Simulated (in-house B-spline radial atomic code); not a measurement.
# Cn⁵¹⁺: starting-point dependence of G0W0 and RPA

Question: which mean-field start gives which removal energy for Cn⁵¹⁺, before and after G0W0?

The numbers are computed with an in-house B-spline radial atomic code, version 1 (RPA, second order, AC-SOSEX and G0W0 (contour deformation) on a non-relativistic mean field, all electrons; no spin-orbit coupling, Breit or QED terms), except any that are marked as measured or tabulated.

## (1) What is computed

- element: copernicium (Z = 112)
- charge: +51
- electrons: 61
- configuration: [Kr] 4d10 4f14 5s1 (taken from the isoelectronic series)
- next ion, run as well: [Kr] 4d10 4f14
- Hamiltonian: non-relativistic, point nucleus
- starts: Hartree-Fock, PBE, HSE06, PBE0, r2SCAN0

The outer shells:

Cn51+
```
[Kr] core
4d [↑↓][↑↓][↑↓][↑↓][↑↓]
4f [↑↓][↑↓][↑↓][↑↓][↑↓][↑↓][↑↓]
5s [↑ ]
```

## (2) Run with the Hartree-Fock start

Settings of the run:

```ini
Z = 112
electrons = 61.0
configuration = [Kr] 4d10 4f14 5s1
hamiltonian = nr
method = hf
lmax = 9
spin_polarised = True
box_radius = 2.07
intervals = 48
```

Command:

```
$ python run_gw.py task.json out
```

The settings of every run stand in task.json; they run in order.

Main fields of the result record, rounded:

```text
status: converged
energies [hartree]:
  mean_field: -39423.307
  exx_total: -39423.307
  exchange: -512.2174843
  rpa: -5.3616788
  rpa_summed: -5.194171
  direct_second_order: -5.6419229
  second_order_exchange: 1.4244769
  sosex: 1.3909055
rpa_by_multipole [hartree]: [-1.01259, -1.80902, -0.879773, -0.611354, -0.365436, -0.241025, -0.144224, -0.077799, -0.034522, -0.0131091, -0.00424878, -0.000934571, -0.000137086]
polarisability [bohr^3: independent particles, RPA]: [0.043475, 0.0346548]
gap [hartree]: 4.603681
levels [hartree]:
  - {"name": "5s up", "occ": 1, "e": -80.73614, "sx": -3.090484, "vxc": -3.090484, "sc": -0.1302807, "z": 0.9939931, "qp": -80.86822, "tail": -0.00179305}
  - {"name": "4f down", "occ": 1, "e": -111.9508, "sx": -8.31506, "vxc": -8.31506, "sc": 0.09696975, "z": 0.9953705, "qp": -111.8618, "tail": -0.008008722}
  - {"name": "4f up", "occ": 1, "e": -111.977, "sx": -8.340344, "vxc": -8.340344, "sc": 0.09831726, "z": 0.9951743, "qp": -111.8867, "tail": -0.008006334}
  - {"name": "4d down", "occ": 1, "e": -129.6343, "sx": -8.871189, "vxc": -8.871189, "sc": 0.2152697, "z": 0.9861198, "qp": -129.426, "tail": -0.006925437}
  - {"name": "5s down", "occ": 0, "e": -78.91665, "sx": -1.258048, "vxc": -1.258048, "sc": -0.158044, "z": 0.9924107, "qp": -79.07647, "tail": -0.001777196}
ion_energies [hartree]:
  mean_field: -39342.58053
  exx_total: -39342.58053
  exchange: -510.3115038
  rpa: -5.2454269
  rpa_summed: -5.0794805
  direct_second_order: -5.5087199
  second_order_exchange: 1.3806174
  sosex: 1.351292
```

Run time: 8.7 s. Hardware: 1 thread, shared host.

In the record, exx_total is the Hartree-Fock functional on the start's orbitals, rpa_summed the RPA energy up to lmax and rpa the same with the tail beyond it, gap the smallest same-spin excitation energy of the start. For a level, e is the start's value, sx and sc the exchange and correlation self-energies, vxc the start's own term, z the quasi-particle weight, and qp = e + sx − vxc + sc + tail. Deeper levels of weight under 0.85 meet poles of the self-energy and are not shown.

The 5s↑ level moves from -2196.94 to -2200.54 eV (weight 0.99).

The largest part of the RPA energy comes from multipole 1 (35 % of the sum).

## (3) Run with the PBE start

Changes to the settings of step 2:

```diff
@@ -4,3 +4,3 @@
 hamiltonian = nr
-method = hf
+method = pbe,pbe
 lmax = 9
```

From the record:

```text
status: converged
energies [hartree]:
  mean_field: -39424.99227
  exx_total: -39423.28295
  exchange: -512.1069283
  rpa: -5.5179443
  rpa_summed: -5.3488283
  direct_second_order: -5.8269957
  second_order_exchange: 1.4743679
  sosex: 1.4351185
rpa_by_multipole [hartree]: [-1.05246, -1.8696, -0.903238, -0.62583, -0.373157, -0.245565, -0.146527, -0.0789219, -0.0349238, -0.0132419, -0.00428615, -0.000942067, -0.000138077]
polarisability [bohr^3: independent particles, RPA]: [0.0594511, 0.0443911]
gap [hartree]: 3.156807
levels [hartree]:
  - {"name": "5s up", "occ": 1, "e": -80.25153, "sx": -3.139723, "vxc": -2.647921, "sc": -0.1467141, "z": 0.9907576, "qp": -80.89189, "tail": -0.001838858}
  - {"name": "4f down", "occ": 1, "e": -109.983, "sx": -8.317882, "vxc": -6.334319, "sc": 0.1154604, "z": 0.9943578, "qp": -111.8591, "tail": -0.008071613}
  - {"name": "4f up", "occ": 1, "e": -110.0093, "sx": -8.341754, "vxc": -6.358654, "sc": 0.1161271, "z": 0.9940843, "qp": -111.8844, "tail": -0.00806846}
  - {"name": "4d down", "occ": 1, "e": -126.9919, "sx": -8.861254, "vxc": -6.206672, "sc": 0.2410411, "z": 0.9913366, "qp": -129.4124, "tail": -0.007027087}
  - {"name": "5s down", "occ": 0, "e": -80.099, "sx": -1.312208, "vxc": -2.498782, "sc": -0.1875154, "z": 0.9859138, "qp": -79.10178, "tail": -0.001839567}
ion_energies [hartree]:
  mean_field: -39343.91156
  exx_total: -39342.55802
  exchange: -510.1964993
  rpa: -5.3864614
  rpa_summed: -5.2189425
  direct_second_order: -5.6727452
  second_order_exchange: 1.415955
  sosex: 1.384106
```

Run time: 8.8 s. Hardware: 1 thread, shared host.

G0W0 moves 5s↑ down by 17.4 eV, to -2201.18 eV.

## (4) Run with the HSE06 start

Changes to the settings of step 3:

```diff
@@ -4,3 +4,3 @@
 hamiltonian = nr
-method = pbe,pbe
+method = hse06
 lmax = 9
```

From the record:

```text
status: converged
energies [hartree]:
  mean_field: -39425.00952
  exx_total: -39423.29449
  exchange: -512.1323457
  rpa: -5.4779536
  rpa_summed: -5.3092252
  direct_second_order: -5.7792517
  second_order_exchange: 1.4610438
  sosex: 1.4234835
rpa_by_multipole [hartree]: [-1.04211, -1.85392, -0.897317, -0.622204, -0.371232, -0.24444, -0.14596, -0.0786475, -0.0348262, -0.0132098, -0.00427718, -0.000940284, -0.000137844]
polarisability [bohr^3: independent particles, RPA]: [0.0545867, 0.0415552]
gap [hartree]: 3.492798
levels [hartree]:
  - {"name": "5s up", "occ": 1, "e": -80.37958, "sx": -3.127787, "vxc": -2.766072, "sc": -0.1424795, "z": 0.991711, "qp": -80.88561, "tail": -0.00182828}
  - {"name": "4f down", "occ": 1, "e": -110.4762, "sx": -8.316975, "vxc": -6.830395, "sc": 0.1104427, "z": 0.9946565, "qp": -111.8604, "tail": -0.008056749}
  - {"name": "4f up", "occ": 1, "e": -110.5022, "sx": -8.341171, "vxc": -6.85464, "sc": 0.1106726, "z": 0.9936403, "qp": -111.8861, "tail": -0.00804733}
  - {"name": "4d down", "occ": 1, "e": -127.6549, "sx": -8.863859, "vxc": -6.875062, "sc": 0.2311802, "z": 0.9911457, "qp": -129.4195, "tail": -0.007011991}
  - {"name": "5s down", "occ": 0, "e": -79.83002, "sx": -1.298709, "vxc": -2.214284, "sc": -0.1791585, "z": 0.988093, "qp": -79.09543, "tail": -0.001824594}
ion_energies [hartree]:
  mean_field: -39344.00357
  exx_total: -39342.56908
  exchange: -510.2233979
  rpa: -5.3506623
  rpa_summed: -5.1835214
  direct_second_order: -5.6309523
  second_order_exchange: 1.4069892
  sosex: 1.3757982
```

It took 9.7 s on 1 thread, shared host.

G0W0 moves 5s↑ down by 13.8 eV, to -2201.01 eV.

## (5) Run with the PBE0 start

Changes to the settings of step 4:

```diff
@@ -4,3 +4,3 @@
 hamiltonian = nr
-method = hse06
+method = pbe0
 lmax = 9
```

From the record:

```text
status: converged
energies [hartree]:
  mean_field: -39425.62759
  exx_total: -39423.29384
  exchange: -512.1388207
  rpa: -5.4771002
  rpa_summed: -5.3083833
  direct_second_order: -5.7781677
  second_order_exchange: 1.4605458
  sosex: 1.4230742
rpa_by_multipole [hartree]: [-1.04205, -1.85344, -0.897192, -0.622127, -0.37119, -0.244413, -0.145946, -0.0786397, -0.0348235, -0.0132089, -0.0042769, -0.00094022, -0.000137834]
polarisability [bohr^3: independent particles, RPA]: [0.0542221, 0.0413381]
gap [hartree]: 3.520878
levels [hartree]:
  - {"name": "5s up", "occ": 1, "e": -80.38188, "sx": -3.127539, "vxc": -2.768637, "sc": -0.1420805, "z": 0.9917963, "qp": -80.88469, "tail": -0.001827756}
  - {"name": "4f down", "occ": 1, "e": -110.4974, "sx": -8.31734, "vxc": -6.853445, "sc": 0.1102588, "z": 0.9946681, "qp": -111.859, "tail": -0.008056369}
  - {"name": "4f up", "occ": 1, "e": -110.5235, "sx": -8.341582, "vxc": -6.877793, "sc": 0.1104437, "z": 0.9935394, "qp": -111.8849, "tail": -0.008046091}
  - {"name": "4d down", "occ": 1, "e": -127.6749, "sx": -8.864008, "vxc": -6.896713, "sc": 0.2307663, "z": 0.9911004, "qp": -129.4184, "tail": -0.007011104}
  - {"name": "5s down", "occ": 0, "e": -79.81086, "sx": -1.298729, "vxc": -2.1955, "sc": -0.1786699, "z": 0.9882262, "qp": -79.09458, "tail": -0.001824227}
ion_energies [hartree]:
  mean_field: -39344.62782
  exx_total: -39342.56833
  exchange: -510.2297787
  rpa: -5.3501134
  rpa_summed: -5.1829841
  direct_second_order: -5.6302939
  second_order_exchange: 1.4068292
  sosex: 1.3756513
```

It took 9.4 s on 1 thread, shared host.

G0W0 moves 5s↑ down by 13.7 eV, to -2200.98 eV.

## (6) Run with the r2SCAN0 start

Changes to the settings of step 5:

```diff
@@ -4,3 +4,3 @@
 hamiltonian = nr
-method = pbe0
+method = r2scan0
 lmax = 9
```

From the record:

```text
status: converged
energies [hartree]:
  mean_field: -39426.20331
  exx_total: -39423.29961
  exchange: -512.1701601
  rpa: -5.4560529
  rpa_summed: -5.2880199
  direct_second_order: -5.7541455
  second_order_exchange: 1.4543793
  sosex: 1.4173487
rpa_by_multipole [hartree]: [-1.03713, -1.84706, -0.893873, -0.619829, -0.36977, -0.243473, -0.145377, -0.078335, -0.0346866, -0.0131563, -0.00425962, -0.000936339, -0.000137221]
polarisability [bohr^3: independent particles, RPA]: [0.0536537, 0.0409996]
gap [hartree]: 3.564314
levels [hartree]:
  - {"name": "5s up", "occ": 1, "e": -80.34432, "sx": -3.121682, "vxc": -2.726302, "sc": -0.1408873, "z": 0.9920009, "qp": -80.8824, "tail": -0.00181303}
  - {"name": "4f down", "occ": 1, "e": -110.5978, "sx": -8.316763, "vxc": -6.954974, "sc": 0.1085998, "z": 0.994766, "qp": -111.8591, "tail": -0.008022683}
  - {"name": "4f up", "occ": 1, "e": -110.629, "sx": -8.33992, "vxc": -6.983676, "sc": 0.1081482, "z": 0.9918888, "qp": -111.8851, "tail": -0.007998191}
  - {"name": "4d down", "occ": 1, "e": -127.9107, "sx": -8.865943, "vxc": -7.135975, "sc": 0.2272212, "z": 0.9907545, "qp": -129.4205, "tail": -0.006978533}
  - {"name": "5s down", "occ": 0, "e": -79.57537, "sx": -1.29799, "vxc": -1.961071, "sc": -0.1750177, "z": 0.9891083, "qp": -79.08912, "tail": -0.001814859}
ion_energies [hartree]:
  mean_field: -39345.33016
  exx_total: -39342.57422
  exchange: -510.268815
  rpa: -5.3297561
  rpa_summed: -5.1632951
  direct_second_order: -5.6071888
  second_order_exchange: 1.4011754
  sosex: 1.3703252
```

Wall time 9.6 s (1 thread, shared host).

The 5s↑ level moves from -2186.28 to -2200.92 eV (weight 0.99).

## (7) The members side by side

```csv
start,level,mean field (eV),G0W0 (eV),weight,RPA (hartree),RPA+SOSEX (hartree),"α, direct RPA (bohr³)",time
Hartree-Fock,5s↑,-2196.94,-2200.54,0.994,-5.36168,-3.97077,0.03465,8.7 s
PBE,5s↑,-2183.76,-2201.18,0.991,-5.51794,-4.08283,0.04439,8.8 s
HSE06,5s↑,-2187.24,-2201.01,0.992,-5.47795,-4.05447,0.04156,9.7 s
PBE0,5s↑,-2187.30,-2200.98,0.992,-5.47710,-4.05403,0.04134,9.4 s
r2SCAN0,5s↑,-2186.28,-2200.92,0.992,-5.45605,-4.03870,0.04100,9.6 s
```

Times are single runs on a shared host.

Removal energy from total energies of the two species (eV):

```csv
start,mean field,HF functional,RPA,RPA+SOSEX,second order
Hartree-Fock,2196.7,2196.7,2199.8,2198.8,2199.1
PBE,2206.3,2196.6,2200.2,2198.8,2199.2
HSE06,2204.3,2196.7,2200.1,2198.8,2199.2
PBE0,2204.1,2196.7,2200.1,2198.8,2199.2
r2SCAN0,2200.7,2196.6,2200.1,2198.8,2199.2
```

## (8) Summary of results

```
                                       quantity                       value
highest level, mean field (range over the runs)     -2196.94 to -2183.76 eV
      highest level, G0W0 (range over the runs)     -2201.18 to -2200.54 eV
                         RPA correlation energy    -5.518 to -5.362 hartree
                                      RPA+SOSEX  -4.0828 to -3.9708 hartree
```

The starts spread the highest level over 13.2 eV; after G0W0 0.64 eV remain, 4.9 % of that. Without exact exchange the level is bound too weakly, and G0W0 lowers it by 17 eV. RPA gives the most correlation on PBE and the least on Hartree-Fock (2.8 % apart); over the runs it loosely follows the gap of the start, as smaller excitation energies give more correlation. For so heavy an element the non-relativistic levels are a model, not the real atom's.
